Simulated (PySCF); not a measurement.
**4-fluoro-n-methylaniline: runs on many settings**

Aim: see how 4-fluoro-n-methylaniline (`CNc1ccc(F)cc1`) answers to the choice of functional, basis, grid and SCF options.

Computed with PySCF 2.14.0, with density-fitted response routines of our own, on a single molecule in the gas phase. Atoms count from 0, in the outputs and in this text.

## Step 1: Starting geometry

17 atoms, charge 0, multiplicity 1; geometry from: GFN2-xTB.

Bonds of the start (Å): C0–N1 1.44, N1–C2 1.38, C2–C3 1.40, C3–C4 1.38, C4–C5 1.38, C5–F6 1.36, C5–C7 1.38, C7–C8 1.38, C8–C2 1.40, C0–H9 1.09, C0–H10 1.10, C0–H11 1.09, N1–H12 1.01, C3–H13 1.08, C4–H14 1.08, C7–H15 1.08, C8–H16 1.08.

## Step 2: Indirect couplings: PBE0/def2-SVPD

The job: settings as JSON, then the geometry in Å.

```
{"job": {"kind": "j", "xc": "PBE0", "basis": "def2-SVPD", "scf": {"conv": 1e-06}}, "charge": 0, "multiplicity": 1}
C      2.644658     0.060930    -0.081980
N      1.527104    -0.810775     0.180752
C      0.235507    -0.349443     0.281284
C     -0.064128     1.003627     0.462563
C     -1.371619     1.420959     0.623446
C     -2.388860     0.487314     0.599308
F     -3.672141     0.898448     0.751936
C     -2.127082    -0.858825     0.417532
C     -0.820450    -1.268823     0.258290
H      2.762539     0.768866     0.739781
H      2.530948     0.624905    -1.016302
H      3.549605    -0.539409    -0.145024
H      1.610841    -1.744155    -0.191139
H      0.724503     1.737666     0.480589
H     -1.605559     2.464558     0.763094
H     -2.940864    -1.566387     0.399899
H     -0.602002    -2.317427     0.115524
```

With the program's defaults for keys left out, this is: PBE0/def2-SVPD indirect spin-spin coupling, non-relativistic, gas phase.

Launch:

```sh
> OMP_NUM_THREADS=1 python probes_run.py task.json out
```

The driver reads the jobs from task.json and runs them one after another.

Output:

```text
final grid: 144032 points
cycle   1  E = -425.3306563542  dE =  1.497e+00  |g| = 4.814e-01  |ddm| = 1.065e+01
cycle   2  E = -425.3207786303  dE =  9.878e-03  |g| = 5.633e-01  |ddm| = 2.416e+00
cycle   3  E = -425.3809770443  dE = -6.020e-02  |g| = 7.858e-02  |ddm| = 9.832e-01
cycle   4  E = -425.3820239805  dE = -1.047e-03  |g| = 4.010e-02  |ddm| = 2.893e-01
cycle   5  E = -425.3824245443  dE = -4.006e-04  |g| = 1.099e-02  |ddm| = 1.252e-01
cycle   6  E = -425.3824516931  dE = -2.715e-05  |g| = 3.624e-03  |ddm| = 3.842e-02
cycle   7  E = -425.3824549725  dE = -3.279e-06  |g| = 6.550e-04  |ddm| = 1.086e-02
cycle   8  E = -425.3824550638  dE = -9.121e-08  |g| = 1.775e-04  |ddm| = 1.777e-03
converged SCF energy = -425.3824550638

Indirect spin-spin couplings (Hz)
  i      j    bonds     total        FC       PSO       DSO        SD
  0 C    6 F    6     -0.324    -0.222     0.131    -0.178    -0.056
  0 C    9 H    1    173.839   172.570     0.518     0.751         -
  0 C   10 H    1    167.628   166.363     0.520     0.745         -
  0 C   11 H    1    172.427   171.100     0.628     0.699         -
  0 C   12 H    2     -0.185    -0.061     0.375    -0.499         -
  0 C   13 H    4      0.382     0.267    -0.225     0.340         -
  0 C   15 H    5      0.167     0.238     0.189    -0.261         -
  1 N    6 F    5     -4.426    -3.569     0.108     0.094    -1.060
  1 N    9 H    2      1.345     1.499    -0.200     0.046         -
  1 N   10 H    2      2.050     2.186    -0.213     0.077         -
  1 N   11 H    2      2.150     2.293    -0.201     0.057         -
  1 N   12 H    1   -105.837  -103.011    -2.384    -0.442         -
  1 N   13 H    3     -1.779    -1.793     0.035    -0.021         -
  1 N   14 H    4     -0.490    -0.525    -0.088     0.124         -
  1 N   15 H    4     -0.408    -0.415    -0.111     0.118         -
  1 N   16 H    3     -2.912    -2.964     0.099    -0.047         -
  2 C    6 F    4      8.848     6.007    -0.952    -0.235     4.028
  2 C    9 H    3      0.251     0.457    -0.203    -0.003         -
  2 C   10 H    3      1.342     1.421    -0.101     0.022         -
  2 C   11 H    3     10.856    11.074     0.240    -0.458         -
  2 C   12 H    2     -2.534    -1.714    -0.507    -0.313         -
  2 C   13 H    2     -4.319    -3.202    -0.983    -0.134         -
  2 C   14 H    3     10.816    11.032     0.184    -0.399         -
  2 C   15 H    3     10.633    10.854     0.181    -0.402         -
  2 C   16 H    2     -4.431    -3.302    -0.984    -0.145         -
  3 C    6 F    3      8.683    11.969    -0.927    -0.313    -2.046
  3 C    9 H    4      1.131     1.109    -0.244     0.266         -
  3 C   10 H    4      1.200     1.191    -0.169     0.178         -
  3 C   11 H    4      1.092     1.240     0.157    -0.305         -
  3 C   12 H    3      6.909     7.298     0.176    -0.564         -
  3 C   13 H    1    199.342   197.930     0.323     1.089         -
  3 C   14 H    2     -4.210    -3.034    -0.898    -0.277         -
  3 C   15 H    4     -2.254    -2.131     0.292    -0.415         -
  3 C   16 H    3      8.168     8.380     0.261    -0.473         -
  4 C    6 F    2     63.550    72.866   -12.899    -0.100     3.684
  4 C    9 H    5     -0.448    -0.429     0.059    -0.078         -
  4 C   10 H    5     -0.784    -0.763     0.065    -0.086         -
  4 C   12 H    4      0.812     0.948     0.240    -0.377         -
  4 C   13 H    2     -4.307    -3.104    -0.972    -0.231         -
  4 C   14 H    1    203.828   202.683     0.107     1.037         -
  4 C   15 H    3      6.292     6.482     0.312    -0.502         -
  4 C   16 H    4     -2.792    -2.644     0.269    -0.417         -
  5 C    6 F    1   -367.486  -377.808     4.053     1.005     5.264
  5 C    9 H    6      0.858     0.904     0.071    -0.118         -
  5 C   10 H    6      1.160     1.200     0.063    -0.102         -
  5 C   11 H    6      0.192     0.250     0.148    -0.207         -
  5 C   12 H    5     -0.229    -0.162     0.166    -0.233         -
  5 C   13 H    3     12.868    13.016     0.237    -0.386         -
  5 C   14 H    2     -9.848    -8.691    -0.998    -0.159         -
  5 C   15 H    2     -9.505    -8.395    -0.950    -0.159         -
  5 C   16 H    3     13.118    13.273     0.242    -0.397         -
  6 F    7 C    2     62.978    72.106   -12.328    -0.099     3.299
  6 F    8 C    3      8.363    11.732    -0.789    -0.319    -2.262
  6 F    9 H    7      0.717     0.953     0.365    -0.582    -0.019
  6 F   10 H    7      1.113     1.341     0.347    -0.557    -0.018
  6 F   11 H    7     -0.418    -0.063     0.457    -0.748    -0.063
  6 F   12 H    6     -0.422    -0.209     0.685    -0.936     0.038
  6 F   13 H    4      4.982     6.022     0.440    -1.284    -0.195
  6 F   14 H    3     10.290    13.348    -2.253    -0.027    -0.778
  6 F   15 H    3     10.495    13.421    -2.127    -0.033    -0.766
  6 F   16 H    4      5.144     6.177     0.472    -1.319    -0.186
  7 C    9 H    5     -0.571    -0.501     0.132    -0.203         -
  7 C   10 H    5     -0.766    -0.700     0.107    -0.173         -
  7 C   13 H    4     -2.674    -2.513     0.250    -0.410         -
  7 C   14 H    3      6.601     6.791     0.312    -0.502         -
  7 C   15 H    1    203.352   202.215     0.106     1.031         -
  7 C   16 H    2     -4.017    -2.764    -0.991    -0.262         -
  8 C   10 H    4      0.243     0.303     0.140    -0.201         -
  8 C   11 H    4     -0.232    -0.170     0.213    -0.275         -
  8 C   12 H    3      3.634     3.974    -0.531     0.191         -
  8 C   13 H    3      8.804     9.004     0.268    -0.469         -
  8 C   14 H    4     -2.451    -2.337     0.304    -0.418         -
  8 C   15 H    2     -4.402    -3.173    -0.933    -0.295         -
  8 C   16 H    1    196.786   195.397     0.343     1.046         -
  9 H   10 H    2    -10.918   -10.405     1.869    -2.383         -
  9 H   11 H    2    -15.373   -14.802     1.935    -2.506         -
  9 H   12 H    3      6.975     7.845     2.515    -3.385         -
  9 H   13 H    5      0.211    -0.480    -1.891     2.582         -
  9 H   15 H    6     -0.193     0.078     0.695    -0.967         -
  9 H   16 H    5     -0.436    -0.135     0.878    -1.178         -
 10 H   11 H    2    -13.681   -13.096     1.965    -2.550         -
 10 H   12 H    3     -0.936    -0.439     1.432    -1.928         -
 10 H   16 H    5     -0.440    -0.216     0.676    -0.901         -
 11 H   12 H    3      5.501     5.371     0.182    -0.052         -
 11 H   13 H    5     -0.274    -0.000     0.796    -1.069         -
 11 H   14 H    6     -0.192     0.059     0.711    -0.962         -
 11 H   15 H    6     -0.189     0.049     0.664    -0.902         -
 12 H   13 H    4     -0.850    -0.235     1.592    -2.207         -
 12 H   15 H    5     -0.169     0.041     0.567    -0.777         -
 12 H   16 H    4      0.474    -0.182    -1.593     2.249         -
 13 H   14 H    3      7.077     7.217    -0.007    -0.133         -
 13 H   16 H    4      1.381     1.981     1.330    -1.929         -
 14 H   15 H    4      1.287     1.901     1.379    -1.993         -
 15 H   16 H    3      7.031     7.208     0.072    -0.249         -
```

Run time: 25 s. Hardware: 1 thread of AMD EPYC 9R45, shared host; peak memory 0.99 GiB.

This basis has no tight s functions, so the Fermi-contact terms are rough.

A choice of the couplings up to four bonds, sorted by the number of bonds, with means over like pairs; isotopes 13C, 19F, 1H, 15N:

```
   pair  bonds  J (Hz)  Fermi contact (Hz)  dihedral (°)
  C5–F6      1  -367.5              -377.8             –
 C4–H14      1   203.6               202.4             –
 C3–H13      1   198.1               196.7             –
  C0–H9      1   171.3               170.0             –
 N1–H12      1  -105.8              -103.0             –
  C4–F6      2    63.3                72.5             –
 H9–H10      2   -13.3               -12.8             –
 C5–H14      2    -9.7                -8.5             –
 C2–H13      2    -4.4                -3.3             –
 C3–H14      2    -4.3                -3.1             –
 C4–H13      2    -4.2                -2.9             –
 C2–H12      2    -2.5                -1.7             –
  N1–H9      2     1.8                 2.0             –
 C5–H13      3    13.0                13.1           180
 C2–H14      3    10.7                10.9          -180
 F6–H14      3    10.4                13.4             0
  C3–F6      3     8.5                11.9          -180
 C3–H16      3     8.5                 8.7           180
H13–H14      3     7.1                 7.2             0
 C4–H15      3     6.4                 6.6          -180
 C3–H12      3     5.3                 5.6             –
  C2–H9      3     4.1                 4.3             –
  C2–F6      4     8.8                 6.0             –
 F6–H13      4     5.1                 6.1             –
 C4–H16      4    -2.7                -2.6             –
 C3–H15      4    -2.4                -2.2             –
H13–H16      4     1.4                 2.0             –
H14–H15      4     1.3                 1.9             –
```

The spin-dipole term was solved for some atoms only; pairs without it lack that part.

The response was solved for the nuclei of F, H alone, so couplings that need other nuclei can be missing.

Quadrupole couplings from the field gradients of the same density:

```
atom  isotope  eQq/h (MHz)     η
  N1      14N       -5.287  0.07
```

## Step 3: Shielding tensors: LC-wPBE/def2-SVP

The job: settings as JSON, then the geometry in Å.

```
{"job": {"kind": "nmr", "xc": "LC-wPBE", "basis": "def2-SVP", "pop": false, "scf": {"damp": 0.9, "max_cycle": 92}}, "charge": 0, "multiplicity": 1}
C      2.380192     0.054837    -0.073782
N      1.374394    -0.729698     0.162677
C      0.211956    -0.314499     0.253156
C     -0.057715     0.903264     0.416307
C     -1.234457     1.278863     0.561101
C     -2.149974     0.438583     0.539377
F     -3.304927     0.808603     0.676742
C     -1.914374    -0.772942     0.375779
C     -0.738405    -1.141941     0.232461
H      2.486285     0.691979     0.665803
H      2.277853     0.562414    -0.914672
H      3.194645    -0.485468    -0.130522
H      1.449757    -1.569739    -0.172025
H      0.652053     1.563899     0.432530
H     -1.445003     2.218102     0.686785
H     -2.646778    -1.409748     0.359909
H     -0.541802    -2.085684     0.103972
```

With the program's defaults for keys left out, this is: GIAO LC-wPBE/def2-SVP NMR shielding, non-relativistic, gas phase.

Output:

```text
damping 0.90 in the first 6 cycles
final grid: 144032 points
cycle   1  E = -425.1735119483  dE =  5.577e+00  |g| = 5.498e-01  |ddm| = 8.719e+00
cycle   2  E = -425.1909083446  dE = -1.740e-02  |g| = 4.649e-01  |ddm| = 1.925e-01
cycle   3  E = -425.2032430297  dE = -1.233e-02  |g| = 3.956e-01  |ddm| = 1.696e-01
cycle   4  E = -425.2121152415  dE = -8.872e-03  |g| = 3.386e-01  |ddm| = 1.502e-01
cycle   5  E = -425.2185863519  dE = -6.471e-03  |g| = 2.917e-01  |ddm| = 1.337e-01
cycle   6  E = -425.2360255561  dE = -1.744e-02  |g| = 1.566e-01  |ddm| = 1.149e+00
cycle   7  E = -425.2379714579  dE = -1.946e-03  |g| = 1.211e-01  |ddm| = 3.159e-01
cycle   8  E = -425.2402314847  dE = -2.260e-03  |g| = 1.310e-02  |ddm| = 1.169e-01
cycle   9  E = -425.2402642104  dE = -3.273e-05  |g| = 3.801e-03  |ddm| = 3.360e-02
cycle  10  E = -425.2402680130  dE = -3.803e-06  |g| = 5.416e-04  |ddm| = 1.242e-02
cycle  11  E = -425.2402681022  dE = -8.913e-08  |g| = 2.366e-04  |ddm| = 2.003e-03
cycle  12  E = -425.2402681260  dE = -2.385e-08  |g| = 7.471e-05  |ddm| = 1.008e-03
cycle  13  E = -425.2402681305  dE = -4.487e-09  |g| = 2.288e-05  |ddm| = 5.995e-04
cycle  14  E = -425.2402681309  dE = -4.508e-10  |g| = 1.085e-05  |ddm| = 1.208e-04
converged SCF energy = -425.2402681309

GIAO shielding tensors (ppm)
atom      isotropic    diamagn.    paramagn.     s11        s22        s33       span
  0 C      194.639     245.627     -50.988    175.927    193.670    214.320     38.393
  1 N      254.968     309.420     -54.452    222.864    236.672    305.367     82.503
  2 C       86.369     250.304    -163.934      6.493     51.652    200.964    194.472
  3 C      117.704     250.749    -133.045     40.396     93.472    219.244    178.849
  4 C      108.034     247.352    -139.319     26.759     89.240    208.102    181.342
  5 C       72.381     251.935    -179.554     -3.991     87.437    133.696    137.688
  6 F      368.711     468.059     -99.348    326.202    334.017    445.914    119.712
  7 C      107.243     246.843    -139.599     26.251     88.313    207.165    180.914
  8 C      109.652     251.246    -141.595     35.976     97.051    195.928    159.952
  9 H       32.951      33.244      -0.293     28.374     29.875     40.605     12.231
 10 H       33.364      33.678      -0.314     28.289     30.502     41.301     13.012
 11 H       32.896      31.364       1.532     26.933     31.456     40.298     13.365
 12 H       33.383      37.710      -4.327     20.487     35.082     44.580     24.093
 13 H       28.854      40.596     -11.742     23.853     28.245     34.465     10.612
 14 H       27.979      37.735      -9.756     24.586     27.804     31.547      6.961
 15 H       28.057      37.487      -9.430     24.799     28.062     31.309      6.510
 16 H       28.563      40.100     -11.537     23.933     28.439     33.316      9.383
```

It took 24 s on 1 thread of AMD EPYC 9R45, shared host; peak memory 0.85 GiB.

All coordinates were scaled by 0.9, so these values belong to a distorted geometry and are kept out of the summary.

## Step 4: Nuclear shieldings: PBE0/pcSseg-1

The job: settings as JSON, then the geometry in Å.

```
{"job": {"kind": "nmr", "xc": "PBE0", "basis": "pcSseg-1", "pop": false, "scf": {"conv": 1e-07}, "grid": 3}, "charge": 0, "multiplicity": 1}
C      2.644658     0.060930    -0.081980
N      1.527104    -0.810775     0.180752
C      0.235507    -0.349443     0.281284
C     -0.064128     1.003627     0.462563
C     -1.371619     1.420959     0.623446
C     -2.388860     0.487314     0.599308
F     -3.672141     0.898448     0.751936
C     -2.127082    -0.858825     0.417532
C     -0.820450    -1.268823     0.258290
H      2.762539     0.768866     0.739781
H      2.530948     0.624905    -1.016302
H      3.549605    -0.539409    -0.145024
H      1.610841    -1.744155    -0.191139
H      0.724503     1.737666     0.480589
H     -1.605559     2.464558     0.763094
H     -2.940864    -1.566387     0.399899
H     -0.602002    -2.317427     0.115524
```

Level: GIAO PBE0/pcSseg-1 NMR shielding, non-relativistic, gas phase.

Output:

```text
final grid: 205456 points
cycle   1  E = -425.5626036637  dE =  1.582e+00  |g| = 5.139e-01  |ddm| = 3.981e+00
cycle   2  E = -425.5528100648  dE =  9.794e-03  |g| = 6.052e-01  |ddm| = 1.013e+00
cycle   3  E = -425.6162924499  dE = -6.348e-02  |g| = 8.361e-02  |ddm| = 5.186e-01
cycle   4  E = -425.6175353624  dE = -1.243e-03  |g| = 3.978e-02  |ddm| = 1.132e-01
cycle   5  E = -425.6179126230  dE = -3.773e-04  |g| = 1.197e-02  |ddm| = 4.538e-02
cycle   6  E = -425.6179453337  dE = -3.271e-05  |g| = 3.362e-03  |ddm| = 1.524e-02
cycle   7  E = -425.6179480599  dE = -2.726e-06  |g| = 7.122e-04  |ddm| = 4.273e-03
cycle   8  E = -425.6179481644  dE = -1.045e-07  |g| = 1.718e-04  |ddm| = 8.074e-04
cycle   9  E = -425.6179481703  dE = -5.920e-09  |g| = 4.520e-05  |ddm| = 1.945e-04
converged SCF energy = -425.6179481703

GIAO shielding tensors (ppm)
atom      isotropic    diamagn.    paramagn.     s11        s22        s33       span
  0 C      154.895     244.708     -89.813    130.913    150.496    183.277     52.364
  1 N      194.105     325.254    -131.148    157.005    171.669    253.643     96.638
  2 C       37.404     254.822    -217.418    -44.431      5.881    150.761    195.191
  3 C       75.276     255.829    -180.554    -10.811     58.072    178.566    189.378
  4 C       64.922     254.984    -190.062    -23.237     49.939    168.064    191.302
  5 C       22.303     255.811    -233.508    -54.239     37.607     83.540    137.779
  6 F      306.568     477.953    -171.385    239.107    324.776    355.820    116.713
  7 C       64.790     255.650    -190.859    -22.568     50.014    166.926    189.494
  8 C       68.278     255.817    -187.539    -15.838     62.359    158.313    174.151
  9 H       28.690      29.191      -0.500     24.826     26.345     34.900     10.074
 10 H       28.991      29.653      -0.663     24.945     26.470     35.557     10.612
 11 H       28.717      27.423       1.294     23.908     27.128     35.114     11.206
 12 H       28.647      35.669      -7.022     18.689     30.317     36.934     18.244
 13 H       25.226      33.654      -8.428     20.618     25.059     30.001      9.383
 14 H       24.482      29.599      -5.117     21.104     24.957     27.385      6.281
 15 H       24.555      29.257      -4.702     21.183     25.266     27.215      6.032
 16 H       25.123      33.037      -7.914     20.958     25.302     29.108      8.150
```

Wall time 17 s (1 thread of AMD EPYC 9R45, shared host); peak memory 0.85 GiB.

Shifts follow as δ = σ(reference) − σ, with reference shieldings (ppm) from runs at the same level and on the same kind of geometry: ¹H TMS 31.72, ¹³C TMS 186.9, ¹⁹F CFCl3 170.9, ¹⁵N NH3 267.7. The references are single molecules in the gas phase, so shifts against H2O, NH3, PH3, H3PO4 or CFCl3 are not on the usual liquid scales and can be off by tens of ppm. Atoms listed in one row are averaged.

```
       atoms                              environment  σ (ppm)  δ (ppm)  δ scaled to CDCl3
          C5         aromatic carbon bearing fluorine     22.3    164.6              158.8
          C2         aromatic carbon bearing nitrogen     37.4    149.5              144.0
      C4, C7                              aromatic CH     64.9    122.1              117.2
      C3, C8                              aromatic CH     71.8    115.1              110.5
          C0                methyl carbon bonded to N    154.9     32.0               29.3
    H14, H15               hydrogen on an aromatic CH    24.52     7.20               6.89
    H13, H16               hydrogen on an aromatic CH    25.17     6.54               6.27
         H12     hydrogen on an aniline-type nitrogen    28.65     3.07                  –
H9, H10, H11  hydrogen on a methyl carbon bonded to N    28.80     2.92               2.86
          N1                    aniline-type nitrogen    194.1     73.6                  –
          F6                            aryl fluorine    306.6   -135.6                  –
```

The scaled column applies a straight-line fit of computed shieldings to shifts measured in CDCl3, and one for carbons that bear F (root-mean-square error 0.16 ppm for H, 1.9 ppm for C).

Ring of atoms C2, C3, C4, C5, C7, C8: NICS(0) -10.0, NICS(1) -10.5, NICS(1)zz -24.9 ppm (means of both faces).

[end of part 1 of 2]
